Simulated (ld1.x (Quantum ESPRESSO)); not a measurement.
**A TM potential for cerium, from input to tests**

Task: generate the file, and judge it by its errors in other configurations, its logarithmic derivatives, its ghosts and its cutoff.

The numbers are computed with ld1.x (Quantum ESPRESSO) 7.5 (PBE, scalar-relativistic, spin-unpolarised reference atom).

### 1 Settings

Typed settings, in words:

* element: cerium (Ce, Z = 58)
* type: norm-conserving Troullier–Martins (Kleinman–Bylander form)
* frozen core: [Kr] 4d10 5s2
* valence charge: 10
* reference configuration: 4f1 5p6 5d1 6s2 6p0
* partial waves: 6s (bound): rc 3.75 bohr; 5p (bound): rc 2.75 bohr; 4f (bound): rc 1.00 bohr; 5d (bound): rc 3.00 bohr
* local potential: the d channel
* core correction: not asked for

The outer shells as boxes (Hund's rule for the drawing; the calculation is spin-unpolarised):

```
[Kr] core
4d [↑↓][↑↓][↑↓][↑↓][↑↓]
5s [↑↓]
4f [↑ ][  ][  ][  ][  ][  ][  ]
5p [↑↓][↑↓][↑↓]
5d [↑ ][  ][  ][  ][  ]
6s [↑↓]
6p [  ][  ][  ]
```

### 2 Generation

Input file Ce.in:

```
 &input
   title='Ce', zed=58., rel=1, dft='PBE', iswitch=3,
   config='[Xe] 4f1 5d1 6s2 6p0',
   nld=4, rlderiv=4.05, eminld=-4.0, emaxld=5.0, deld=0.02
 /
 &inputp
   pseudotype=2, tm=.true., lloc=2,
   nlcc=.false.,
   file_pseudopw='Ce.UPF', file_wfcaegen='ae.wfc', file_wfcncgen='nc.wfc', file_beta='beta', file_chi='chi'
 /
4
6S  1  0   2.00   0.00  3.75  3.75  0.0
5P  2  1   6.00   0.00  2.75  2.75  0.0
4F  4  3   1.00   0.00  1.00  1.00  0.0
5D  3  2   1.00   0.00  3.00  3.00  0.0
 &test
   configts(1)='4f1 5p6 5d1 6s2 6p0'
 /
```

Launch:

```
$ ld1.x < Ce.in > Ce.out
```

Output in Ce.out (without the banner and most projector matrices):

```text
     Program LD1 v.7.5
     --------------------------- All-electron run ----------------------------

     Ce
     scalar relativistic calculation

     atomic number is 58.00
     dft =PBE   lsd =0 sic =0 latt =0  beta=0.20 tr2=1.0E-14
     Exchange-correlation= PBE
                           (   1   4   3   4   0   0   0)
     mesh =1255 r(mesh) = 100.94310 a.u. xmin = -7.00 dx = 0.01250
     1 Ry =  13.60569312 eV, c = 137.03599908

     n l     nl                  e(Ry)          e(Ha)          e(eV)
     1 0     1S 1( 2.00)     -2959.8822     -1479.9411    -40271.2494
     2 0     2S 1( 2.00)      -473.9186      -236.9593     -6447.9906
     2 1     2P 1( 6.00)      -424.4245      -212.2122     -5774.5890
     3 0     3S 1( 2.00)      -102.0511       -51.0255     -1388.4756
     3 1     3P 1( 6.00)       -86.3125       -43.1563     -1174.3417
     4 0     4S 1( 2.00)       -20.6496       -10.3248      -280.9523
     4 1     4P 1( 6.00)       -15.5126        -7.7563      -211.0600
     3 2     3D 1(10.00)       -63.9638       -31.9819      -870.2723
     5 0     5S 1( 2.00)        -2.9833        -1.4916       -40.5896
     5 1     5P 1( 6.00)        -1.7070        -0.8535       -23.2249
     4 2     4D 1(10.00)        -8.1205        -4.0602      -110.4850
     4 3     4F 1( 1.00)        -0.3955        -0.1978        -5.3816
     5 2     5D 1( 1.00)        -0.2248        -0.1124        -3.0589
     6 0     6S 1( 2.00)        -0.2752        -0.1376        -3.7445
     6 1     6P 1( 0.00)        -0.0991        -0.0495        -1.3482

     final scf error:  9.6E-15 reached in  34 iterations

     Etot =  -17720.920199 Ry,   -8860.460100 Ha, -241105.402089 eV

     Ekin =   18783.408991 Ry,    9391.704496 Ha,  255561.298542 eV
     Encl =  -42926.196824 Ry,  -21463.098412 Ha, -584040.660919 eV
     Eh   =    6840.264268 Ry,    3420.132134 Ha,   93066.536514 eV
     Exc  =    -418.396635 Ry,    -209.198318 Ha,   -5692.576226 eV

     normalization and overlap integrals

     s(1S/1S) =  1.000000  <r> =   0.0246  <r2> =    0.0008  r(max) =   0.0158
     s(2S/2S) =  1.000000  <r> =   0.1052  <r2> =    0.0131  r(max) =   0.0887
     s(2P/2P) =  1.000000  <r> =   0.0924  <r2> =    0.0104  r(max) =   0.0717
     s(3S/3S) =  1.000000  <r> =   0.2786  <r2> =    0.0887  r(max) =   0.2534
     s(3P/3P) =  1.000000  <r> =   0.2767  <r2> =    0.0887  r(max) =   0.2502
     s(4S/4S) =  1.000000  <r> =   0.6373  <r2> =    0.4581  r(max) =   0.5928
     s(4P/4P) =  1.000000  <r> =   0.6748  <r2> =    0.5175  r(max) =   0.6154
     s(3D/3D) =  1.000000  <r> =   0.2536  <r2> =    0.0758  r(max) =   0.2049
     s(5S/5S) =  1.000000  <r> =   1.5175  <r2> =    2.5863  r(max) =   1.3697
     s(5P/5P) =  1.000000  <r> =   1.7596  <r2> =    3.5093  r(max) =   1.5520
     s(4D/4D) =  1.000000  <r> =   0.7442  <r2> =    0.6422  r(max) =   0.6551
     s(4F/4F) =  1.000000  <r> =   1.1051  <r2> =    1.6272  r(max) =   0.7061
     s(5D/5D) =  1.000000  <r> =   2.9518  <r2> =   10.5529  r(max) =   2.1480
     s(6S/6S) =  1.000000  <r> =   4.3478  <r2> =   21.4049  r(max) =   3.7231
     s(6P/6P) =  1.000000  <r> =   5.9220  <r2> =   40.2248  r(max) =   4.9016

     ------------------------ End of All-electron run ------------------------

     --------------------- Generating NC pseudopotential ---------------------

      Generating local pot.: lloc=2, matching radius rcloc =   3.0000

      Wfc   6S  rcut= 3.723  Using Troullier-Martins method

      Wfc   5P  rcut= 2.758  Using Troullier-Martins method

      Wfc   4F  rcut= 0.990  Using Troullier-Martins method

     ------------------- End of pseudopotential generation -------------------

     [... the all-electron block is printed once more ...]


     Computing logarithmic derivative in   4.03831
     Message from routine run_pseudo:
     Warning: convergence not achieved
     Computing logarithmic derivative in   4.03831
     Computing the partial wave expansion
     R is outside the sphere for l=    0 j= 0.00
     R is outside the sphere for l=    1 j= 0.00
       no projector for channel:   2
     R is outside the sphere for l=    3 j= 0.00

     ---------------------- Testing the pseudopotential ----------------------

     Ce
     scalar relativistic calculation

     atomic number is 58.00   valence charge is 10.00
     dft =PBE   lsd =0 sic =0 latt =0  beta=0.20 tr2=1.0E-14
     mesh =1255 r(mesh) = 100.94310 xmin = -7.00 dx = 0.01250

     n l     nl             e AE (Ry)        e PS (Ry)    De AE-PS (Ry)
     4 3     4F   1( 1.00)       -0.39554       -0.39535       -0.00019
     2 1     5P   1( 6.00)       -1.70700       -1.70700        0.00000
     3 2     5D   1( 1.00)       -0.22482       -0.22482        0.00000
     1 0     6S   1( 2.00)       -0.27522       -0.27522        0.00000
     3 1     6P   1( 0.00)       -0.09909       -0.10734        0.00825  !

     eps = 1.9E-12  iter =201

     Etot =  -17720.920199 Ry,   -8860.460100 Ha, -241105.402089 eV
     Etotps =   -50.352952 Ry,     -25.176476 Ha,    -685.086815 eV

     Ekin =      36.090152 Ry,      18.045076 Ha,     491.031532 eV
     Encl =    -101.350934 Ry,     -50.675467 Ha,   -1378.949699 eV
     Ehrt =      41.067167 Ry,      20.533584 Ha,     558.747278 eV
     Ecxc =      -7.144986 Ry,      -3.572493 Ha,     -97.212490 eV
     Epseu=     -19.014352 Ry,      -9.507176 Ha,    -258.703436 eV

     ---------------------- End of pseudopotential test ----------------------
```

It took 4.5 s on 1 thread, shared host. (Generation and the later configuration tests together.)

All-electron and pseudo partial waves u(r) = r·R(r), from the program's wave files:

```tsv
r (bohr)	5d AE	5d PS	5p AE	5p PS
0.188	0.1657	0.0024	0.2970	0.0306
0.375	-0.1355	0.0180	-0.2058	0.1173
0.562	-0.2761	0.0566	-0.4461	0.2474
0.750	-0.1756	0.1218	-0.1321	0.4024
0.938	0.0181	0.2095	0.2992	0.5587
1.125	0.2105	0.3089	0.6263	0.6928
1.312	0.3681	0.4074	0.8112	0.7872
1.500	0.4835	0.4936	0.8774	0.8319
1.688	0.5590	0.5586	0.8610	0.8257
1.875	0.6018	0.5996	0.7963	0.7774
2.062	0.6199	0.6186	0.7081	0.7009
2.250	0.6204	0.6200	0.6122	0.6105
2.438	0.6087	0.6087	0.5191	0.5189
2.625	0.5893	0.5893	0.4343	0.4343
2.812	0.5650	0.5650	0.3596	0.3596
3.000	0.5379	0.5379	0.2951	0.2951
3.188	0.5096	0.5096	0.2407	0.2407
3.375	0.4812	0.4812	0.1957	0.1957
3.562	0.4530	0.4530	0.1585	0.1585
3.750	0.4252	0.4252	0.1279	0.1279
3.938	0.3981	0.3981	0.1029	0.1029
4.125	0.3721	0.3721	0.0826	0.0826
4.312	0.3470	0.3470	0.0663	0.0663
4.500	0.3229	0.3229	0.0529	0.0529
4.688	0.2998	0.2998	0.0422	0.0422
4.875	0.2781	0.2781	0.0337	0.0337
```

### 3 Transferability test

Input file Ce.test.in:

```
 &input
   title='Ce', zed=58., rel=1, dft='PBE', iswitch=2,
   config='[Xe] 4f1 5d1 6s2 6p0'
 /
 &test
   file_pseudo='Ce.UPF', nconf=8,
   configts(1)='4f1 5p6 5d1 6s2 6p0',
   configts(2)='4f1 5p6 5d1 6s1 6p0',
   configts(3)='4f1 5p6 5d1 6s0 6p0',
   configts(4)='4f1 5p6 5d0 6s0 6p0',
   configts(5)='4f0 5p6 5d0 6s0 6p0',
   configts(6)='4f1 5p6 5d1.5 6s1.5 6p0',
   configts(7)='4f2 5p6 5d0 6s1 6p0',
   configts(8)='4f2 5p6 5d1 6s0 6p0'
 /
```

Launch:

```
$ ld1.x < Ce.test.in > Ce.test.out
```

Ce.test.out, the pseudopotential blocks, each with the warnings that came before it:

```text
     Warning: convergence not achieved
     ---------------------- Testing the pseudopotential ----------------------

     Ce
     scalar relativistic calculation

     atomic number is 58.00   valence charge is 10.00
     dft =PBE   lsd =0 sic =0 latt =0  beta=0.20 tr2=1.0E-14
     mesh =1255 r(mesh) = 100.94310 xmin = -7.00 dx = 0.01250

     n l     nl             e AE (Ry)        e PS (Ry)    De AE-PS (Ry)
     4 3     4F   1( 1.00)       -0.39554       -0.39535       -0.00019
     2 1     5P   1( 6.00)       -1.70700       -1.70700        0.00000
     3 2     5D   1( 1.00)       -0.22482       -0.22482        0.00000
     1 0     6S   1( 2.00)       -0.27522       -0.27522        0.00000
     3 1     6P   1( 0.00)       -0.09909       -0.10734        0.00825  !

     eps = 8.9E-14  iter =201

     Etot =  -17720.920200 Ry,   -8860.460100 Ha, -241105.402098 eV
     Etotps =   -50.352952 Ry,     -25.176476 Ha,    -685.086815 eV

     Ekin =      36.090152 Ry,      18.045076 Ha,     491.031532 eV
     Encl =    -101.350934 Ry,     -50.675467 Ha,   -1378.949699 eV
     Ehrt =      41.067167 Ry,      20.533584 Ha,     558.747278 eV
     Ecxc =      -7.144986 Ry,      -3.572493 Ha,     -97.212490 eV
     Epseu=     -19.014352 Ry,      -9.507176 Ha,    -258.703436 eV

     ---------------------- End of pseudopotential test ----------------------

     Warning: convergence not achieved
     ---------------------- Testing the pseudopotential ----------------------

     Ce
     [...]
     n l     nl             e AE (Ry)        e PS (Ry)    De AE-PS (Ry)
     4 3     4F   1( 1.00)       -0.82941       -0.82071       -0.00870  !
     2 1     5P   1( 6.00)       -2.13984       -2.13564       -0.00420
     3 2     5D   1( 1.00)       -0.62936       -0.62761       -0.00175
     1 0     6S   1( 1.00)       -0.62399       -0.62375       -0.00025
     3 1     6P   1( 0.00)       -0.40113       -0.41591        0.01478  !

     eps = 2.1E-08  iter =201

     Etot =  -17720.474066 Ry,   -8860.237033 Ha, -241099.332134 eV
     Etotps =   -49.906782 Ry,     -24.953391 Ha,    -679.016356 eV
     dEtot_ae =       0.446134 Ry
     dEtot_ps =       0.446171 Ry,   Delta E=      -0.000036 Ry

     [...]
     ---------------------- End of pseudopotential test ----------------------

     Warning: n=4, l=3 expected 0 nodes, found 1
     ---------------------- Testing the pseudopotential ----------------------

     Ce
     [...]
     n l     nl             e AE (Ry)        e PS (Ry)    De AE-PS (Ry)
     4 3     4F   1( 1.00)       -1.33614       -1.31119       -0.02495  !
     2 1     5P   1( 6.00)       -2.64115       -2.62934       -0.01181  !
     3 2     5D   1( 1.00)       -1.09179       -1.08591       -0.00587  !
     1 0     6S   1( 0.00)       -1.01157       -1.00974       -0.00183
     3 1     6P   1( 0.00)       -0.74086       -0.76378        0.02292  !

     eps = 7.6E-15  iter =  8

     Etot =  -17719.659619 Ry,   -8859.829810 Ha, -241088.251026 eV
     Etotps =   -49.093137 Ry,     -24.546569 Ha,    -667.946162 eV
     dEtot_ae =       1.260581 Ry
     dEtot_ps =       1.259815 Ry,   Delta E=       0.000766 Ry

     [...]
     ---------------------- End of pseudopotential test ----------------------

     Warning: n=1, l=0 expected 0 nodes, found 1
     ---------------------- Testing the pseudopotential ----------------------

     Ce
     [...]
     n l     nl             e AE (Ry)        e PS (Ry)    De AE-PS (Ry)
     4 3     4F   1( 1.00)       -2.10539       -2.06932       -0.03607  !
     2 1     5P   1( 6.00)       -3.37517       -3.35910       -0.01607  !
     3 2     5D   1( 0.00)       -1.73911       -1.72826       -0.01085  !
     1 0     6S   1( 0.00)       -1.51986       -1.72998        0.21012  !
     3 1     6P   1( 0.00)       -1.18253       -1.22591        0.04338  !

     eps = 1.1E-15  iter =  9

     Etot =  -17718.250004 Ry,   -8859.125002 Ha, -241069.072228 eV
     Etotps =   -47.691648 Ry,     -23.845824 Ha,    -648.877933 eV
     dEtot_ae =       2.670196 Ry
     dEtot_ps =       2.661304 Ry,   Delta E=       0.008892 Ry

     [...]
     ---------------------- End of pseudopotential test ----------------------

     ---------------------- Testing the pseudopotential ----------------------

     Ce
     [...]
     n l     nl             e AE (Ry)        e PS (Ry)    De AE-PS (Ry)
     4 3     4F   1( 0.00)       -3.46888       -3.31663       -0.15225  !
     2 1     5P   1( 6.00)       -4.41463       -4.40083       -0.01380  !
     3 2     5D   1( 0.00)       -2.60437       -2.57698       -0.02740  !
     1 0     6S   1( 0.00)       -2.16375       -2.75471        0.59096  !
     3 1     6P   1( 0.00)       -1.75724       -1.85745        0.10022  !

     eps = 6.8E-15  iter = 20

     Etot =  -17715.474431 Ry,   -8857.737215 Ha, -241031.308631 eV
     Etotps =   -44.989537 Ry,     -22.494768 Ha,    -612.113829 eV
     dEtot_ae =       5.445769 Ry
     dEtot_ps =       5.363416 Ry,   Delta E=       0.082354 Ry

     [...]
     ---------------------- End of pseudopotential test ----------------------

     Warning: convergence not achieved
     ---------------------- Testing the pseudopotential ----------------------

     Ce
     [...]
     n l     nl             e AE (Ry)        e PS (Ry)    De AE-PS (Ry)
     4 3     4F   1( 1.00)       -0.33349       -0.32835       -0.00514  !
     2 1     5P   1( 6.00)       -1.64998       -1.64720       -0.00279
     3 2     5D   1( 1.50)       -0.18793       -0.18717       -0.00076
     1 0     6S   1( 1.50)       -0.25409       -0.25467        0.00058
     3 1     6P   1( 0.00)       -0.08762       -0.09432        0.00670  !

     eps = 1.2E-12  iter =201

     Etot =  -17720.891045 Ry,   -8860.445522 Ha, -241105.005422 eV
     Etotps =   -50.323362 Ry,     -25.161681 Ha,    -684.684227 eV
     dEtot_ae =       0.029155 Ry
     dEtot_ps =       0.029590 Ry,   Delta E=      -0.000435 Ry

     [...]
     ---------------------- End of pseudopotential test ----------------------

     ---------------------- Testing the pseudopotential ----------------------

     Ce
     [...]
     n l     nl             e AE (Ry)        e PS (Ry)    De AE-PS (Ry)
     4 3     4F   1( 2.00)       -0.46023       -0.43957       -0.02065  !
     2 1     5P   1( 6.00)       -1.94954       -1.93312       -0.01642  !
     3 2     5D   1( 0.00)       -0.53968       -0.53824       -0.00144
     1 0     6S   1( 1.00)       -0.58463       -0.59174        0.00710  !
     3 1     6P   1( 0.00)       -0.37870       -0.38342        0.00472

     eps = 8.8E-15  iter = 54

     Etot =  -17720.528850 Ry,   -8860.264425 Ha, -241100.077515 eV
     Etotps =   -49.947521 Ry,     -24.973760 Ha,    -679.570640 eV
     dEtot_ae =       0.391350 Ry
     dEtot_ps =       0.405431 Ry,   Delta E=      -0.014082 Ry

     [...]
     ---------------------- End of pseudopotential test ----------------------

     ---------------------- Testing the pseudopotential ----------------------

     Ce
     [...]
     n l     nl             e AE (Ry)        e PS (Ry)    De AE-PS (Ry)
     4 3     4F   1( 2.00)       -0.33650       -0.31687       -0.01963  !
     2 1     5P   1( 6.00)       -1.82651       -1.81293       -0.01358  !
     3 2     5D   1( 1.00)       -0.45360       -0.45535        0.00175
     1 0     6S   1( 0.00)       -0.52518       -0.53540        0.01022  !
     3 1     6P   1( 0.00)       -0.33358       -0.33919        0.00560  !

     eps = 4.1E-15  iter = 10

     Etot =  -17720.470399 Ry,   -8860.235200 Ha, -241099.282244 eV
     Etotps =   -49.880385 Ry,     -24.940193 Ha,    -678.657214 eV
     dEtot_ae =       0.449801 Ry
     dEtot_ps =       0.472567 Ry,   Delta E=      -0.022766 Ry

     [...]
     ---------------------- End of pseudopotential test ----------------------
```

Energies count from the reference configuration 4f1 5p6 5d1 6s2 6p0; the error is all-electron less pseudo. A star marks tests that logged a warning.

```csv
valence configuration,charge,ΔE all-electron (eV),error AE − PS (meV)
4f1 5p6 5d1 6s1 6p0 *,+1,6.070,-0.5
4f1 5p6 5d1 6s0 6p0 *,+2,17.151,+10
4f1 5p6 5d0 6s0 6p0 *,+3,36.330,+121
4f0 5p6 5d0 6s0 6p0,+4,74.093,+1120
4f1 5p6 5d1.5 6s1.5 6p0 *,0,0.397,-5.9
4f2 5p6 5d0 6s1 6p0,+1,5.325,-192
4f2 5p6 5d1 6s0 6p0,+1,6.120,-310
```

### 4 Scattering by logarithmic derivatives

Taken from the files of the generation run. The phase is arctan(r·u′/u) with u = r·R, unwrapped, with energies in Ry. A pole is an energy at which the radial function vanishes at the test radius. The pseudo phase is shifted by a multiple of π to meet the all-electron one at the reference energy. Levels narrower than the energy grid can be missing from the poles. The last column is the largest difference on the grid between −1 and +1 Ry.

```tsv
channel	radius (bohr)	reference (Ry)	poles AE	poles PS	window around the reference with phases within 0.05 rad (Ry)	largest difference near zero (rad)
s	4.04	-0.28	-2.98, 0.66, 4.60	-1.64, 0.61, 3.04	-1.6 to 1.2	0.016
p	4.04	-1.71	-1.68, 1.36	-1.68, 1.11, 4.40	below -0.2	0.282
d	4.04	-0.22	0.01, 2.71	0.00, 2.65	below 1.1	0.009
f	4.04	-0.40	-0.38, 1.74, 4.75	-0.38, 1.86	below 0.6	0.123
```

Phases (rad) along the scan:

```tsv
E (Ry)	p AE	p PS	d AE	d PS
-4.00	1.440	1.440	1.445	1.445
-3.52	1.430	1.429	1.436	1.436
-3.04	1.417	1.416	1.425	1.425
-2.56	1.398	1.398	1.411	1.411
-2.08	1.364	1.364	1.392	1.392
-1.60	-1.718	-1.718	1.363	1.363
-1.12	-1.819	-1.821	1.311	1.311
-0.64	-1.930	-1.937	1.156	1.156
-0.16	-2.303	-2.379	-1.284	-1.284
0.32	-4.042	-4.213	-1.762	-1.763
0.80	-4.560	-4.620	-2.089	-2.098
1.28	-4.697	-4.751	-3.791	-3.841
1.76	-4.778	-4.863	-4.490	-4.502
2.24	-4.865	-5.120	-4.639	-4.647
2.72	-5.044	-7.037	-4.713	-4.722
3.20	-6.176	-7.655	-4.772	-4.785
3.68	-7.522	-7.774	-4.843	-4.869
4.16	-7.712	-7.832	-4.987	-5.097
4.64	-7.785	-7.875	-5.890	-6.935
```

### 5 Cutoff and ghost test in a Bessel basis

A separate test, outside the generator: the pseudo-atom's Hamiltonian at the reference potential is diagonalised in spherical Bessel functions j_l(qr) that vanish at 20 bohr, with q² up to the cutoff.

All-electron valence levels (Ry): 6s -0.2752, 5p -1.7070, 6p -0.0991, 4f -0.3955, 5d -0.2248. The lowest levels of each channel (Ry) by cutoff; the last column sums, over occupied levels, occupation times the distance from the level at 400 Ry. A positive value at high cutoff is not a bound level.

```tsv
cutoff (Ry)	s #1	s #2	p #1	p #2	f #1	d #1	Σ f·Δε (mRy)
8	-1.5999	-0.2751	-1.6912	-0.1010	0.0902	-0.2051	600.7
18	-1.6417	-0.2752	-1.7067	-0.1073	0.0902	-0.2248	487.4
35	-1.6420	-0.2752	-1.7070	-0.1073	0.0902	-0.2248	485.5
55	-1.6420	-0.2752	-1.7070	-0.1073	0.0902	-0.2248	485.5
90	-1.6420	-0.2752	-1.7070	-0.1073	0.0901	-0.2248	485.4
140	-1.6420	-0.2752	-1.7070	-0.1073	0.0890	-0.2248	484.4
230	-1.6420	-0.2752	-1.7070	-0.1073	-0.3786	-0.2248	16.7
260	-1.6420	-0.2752	-1.7070	-0.1073	-0.3918	-0.2248	3.5
300	-1.6420	-0.2752	-1.7070	-0.1073	-0.3950	-0.2248	0.3
400	-1.6420	-0.2752	-1.7070	-0.1073	-0.3953	-0.2248	0.0
```

The sum stays within 10 mRy from 260 Ry and within 1 mRy from 300 Ry. The sum leaves out empty levels, which can need more. Ghost test: ghost state, bound below the all-electron valence or empty levels of the same l: s at -22.3 eV.

### 6 Outcome

| quantity | value |
| --- | --- |
| cutoffs for 10 and 1 mRy, occupied levels | 260 Ry and 300 Ry |
| bound ghosts | s at -22.34 eV |
| largest test error (AE − PS) | +1120 meV, for 4f0 5p6 5d0 6s0 6p0 |
| largest phase difference near zero energy, channels read | 0.282 rad |

A bound ghost (s) makes it unfit for use: electrons can fall into a state that the atom doesn't have. The worst unpolarised test, 4f0 5p6 5d0 6s0 6p0, is off by 1120 meV on 74.1 eV; by total energies transferability rates as poor. That test lies far up in energy; among those under 40 eV, nearer to bonding, the largest error is 310 meV. It counts as very hard, with 260 Ry needed at the looser tolerance. The slowest occupied level is 4f: taken alone it needs 300 Ry to come within 1 mRy, against 15 Ry for 5d. Of the channels read, p scatters worst near zero energy, by up to 0.28 rad. All of this concerns the isolated atom, not yet a solid.
